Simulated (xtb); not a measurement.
# BSi2NH8 (SMILES B[SiH](N)[SiH3]) at GFN1-xTB

Aim: a structure relaxation of BSi2NH8. 

Program for the calculation: xtb 6.7.1.

4 further runs of the same task are left out: 4 set aside as unsound or not needed.

### Step 1. Starting point

BSi2NH8 has 12 atoms, charge 0, and is taken as a singlet. SMILES: `B[SiH](N)[SiH3]`. All atoms were displaced at random from a relaxed shape. The run starts from this shape.

Bond lengths: B1–Si2 2.017 Å, Si2–N3 1.667 Å, Si2–Si4 2.376 Å, B1–H5 1.221 Å, B1–H6 1.239 Å, Si2–H7 1.426 Å, N3–H8 1.018 Å, N3–H9 1.015 Å, Si4–H10 1.520 Å, Si4–H11 1.443 Å, Si4–H12 1.529 Å. Some angles: B1–Si2–N3 113.6°, B1–Si2–Si4 105.3°, N3–Si2–Si4 112.4°, B1–Si2–H7 118.7°, N3–Si2–H7 100.8°, Si4–Si2–H7 105.9°, Si2–B1–H5 121.7°, Si2–B1–H6 120.3°, Si2–N3–H8 130.2°, Si2–N3–H9 121.0°.

### Step 2. A geometry optimisation at GFN1-xTB

start.xyz reads:

```xyz
12

B     -1.31342000     1.34086000     0.81615000
Si    -0.66702000    -0.39225000     0.01205000
N     -0.27325000    -1.54851000     1.14580000
Si     1.18159000     0.20097000    -1.35716000
H     -1.93248000     2.16252000     0.15849000
H     -0.94210000     1.68122000     1.94844000
H     -1.55289000    -1.13037000    -0.82658000
H      0.09432000    -2.49012000     1.02357000
H      0.10501000    -1.28682000     2.05054000
H      2.34914000     0.76722000    -0.56479000
H      1.80196000    -0.96672000    -1.93522000
H      0.90177000     1.24495000    -2.43822000
```

Launch:

```sh
$ xtb start.xyz --gfn 1 -c 0 --opt normal -P 1 > start.out
```

The program printed:

```text
* xtb version 6.7.1
[...]
          :  # basis functions                  44          :
[...]
          :  # electrons                        24          :
[...]
          :  Hamiltonian                  GFN1-xTB          :
[...]
          :  net charge                          0          :
          :  unpaired electrons                  0          :
[...]
   *** convergence criteria satisfied after 10 iterations ***
[...]
   *** GEOMETRY OPTIMIZATION CONVERGED AFTER 37 ITERATIONS ***
[...]
   *** convergence criteria satisfied after 3 iterations ***
[...]
         ::                     SUMMARY                     ::
         :::::::::::::::::::::::::::::::::::::::::::::::::::::
         :: total energy             -12.604729881433 Eh    ::
         :: gradient norm              0.000769573249 Eh/a0 ::
         :: HOMO-LUMO gap              2.307820966433 eV    ::
         ::.................................................::
         :: SCC energy               -12.731620215691 Eh    ::
         :: -> electrostatic           0.023529931025 Eh    ::
         :: repulsion energy           0.131015706910 Eh    ::
         :: dispersion energy         -0.004125372652 Eh    ::
         :: halogen bond corr.         0.000000000000 Eh    ::
         :: add. restraining           0.000000000000 Eh    ::
         :: total charge              -0.000000000000 e     ::
         :::::::::::::::::::::::::::::::::::::::::::::::::::::
[...]
        12        2.0000           -0.4036177             -10.9830 (HOMO)
        13                         -0.3188068              -8.6752 (LUMO)
[...]
     #   Z sym  total        # sym  WBO       # sym  WBO       # sym  WBO
 ---------------------------------------------------------------------------
     1   5 B    3.055 --     2 Si   1.027     5 H    0.936     6 H    0.933
     2  14 Si   4.508 --     3 N    1.322     1 B    1.027     4 Si   0.977
                             7 H    0.889
     3   7 N    3.220 --     2 Si   1.322     8 H    0.909     9 H    0.907
     4  14 Si   3.934 --     2 Si   0.977    12 H    0.924    10 H    0.921
                            11 H    0.915
     5   1 H    0.996 --     1 B    0.936
     6   1 H    0.996 --     1 B    0.933
     7   1 H    0.991 --     2 Si   0.889
     8   1 H    0.953 --     3 N    0.909
     9   1 H    0.953 --     3 N    0.907
    10   1 H    0.988 --     4 Si   0.921
    11   1 H    0.988 --     4 Si   0.915
[...]
          | TOTAL ENERGY              -12.604729881433 Eh   |
          | GRADIENT NORM               0.000769573249 Eh/α |
          | HOMO-LUMO GAP               2.307820966433 eV   |
           -------------------------------------------------
[...]
```

Standard error:

```text
normal termination of xtb
```

It took 1.7 s on 1 thread of Intel Xeon at 2.50GHz (Skylake/Cascade Lake), shared host.

Steps, from the record of the run:

```csv
step,energy from the first frame kept (eV)
0,0.0000
2,-0.2185
4,-0.2791
6,-0.2905
8,-0.2930
10,-0.2938
12,-0.2944
14,-0.2953
16,-0.2963
18,-0.2970
20,-0.2982
22,-0.2995
24,-0.3009
26,-0.3019
28,-0.3029
30,-0.3036
32,-0.3041
34,-0.3044
36,-0.3045
```

After the run. Bond lengths: B1–Si2 1.982 Å, Si2–N3 1.730 Å, Si2–Si4 2.334 Å, B1–H5 1.200 Å, B1–H6 1.200 Å, Si2–H7 1.471 Å, N3–H8 1.009 Å, N3–H9 1.008 Å, Si4–H10 1.464 Å, Si4–H11 1.465 Å, Si4–H12 1.463 Å. Some angles: B1–Si2–N3 110.9°, B1–Si2–Si4 115.9°, N3–Si2–Si4 106.3°, B1–Si2–H7 105.8°, N3–Si2–H7 108.9°, Si4–Si2–H7 108.9°, Si2–B1–H5 122.6°, Si2–B1–H6 126.0°, Si2–N3–H8 125.9°, Si2–N3–H9 125.8°.

### Step 3. Outcome

At GFN1-xTB:

| quantity | value |
| --- | --- |
| total energy at the end | -12.60473 Eh |
| dipole moment | 2.50 D |
| HOMO energy | -10.98 eV |
| LUMO energy | -8.68 eV |
| HOMO–LUMO gap | 2.31 eV |
| dispersion energy | -10.83 kJ/mol |

**Reading.** At the final geometry: Bond lengths: B1–Si2 1.982 Å, Si2–N3 1.730 Å, Si2–Si4 2.334 Å, B1–H5 1.200 Å, B1–H6 1.200 Å, Si2–H7 1.471 Å, N3–H8 1.009 Å, N3–H9 1.008 Å, Si4–H10 1.464 Å, Si4–H11 1.465 Å, Si4–H12 1.463 Å. Some angles: B1–Si2–N3 110.9°, B1–Si2–Si4 115.9°, N3–Si2–Si4 106.3°, B1–Si2–H7 105.8°, N3–Si2–H7 108.9°, Si4–Si2–H7 108.9°, Si2–B1–H5 122.6°, Si2–B1–H6 126.0°, Si2–N3–H8 125.9°, Si2–N3–H9 125.8°. The optimisation took 37 steps and changed the energy by -0.305 eV. Mulliken charges run from -0.49 on N3 to +0.22 on H9.
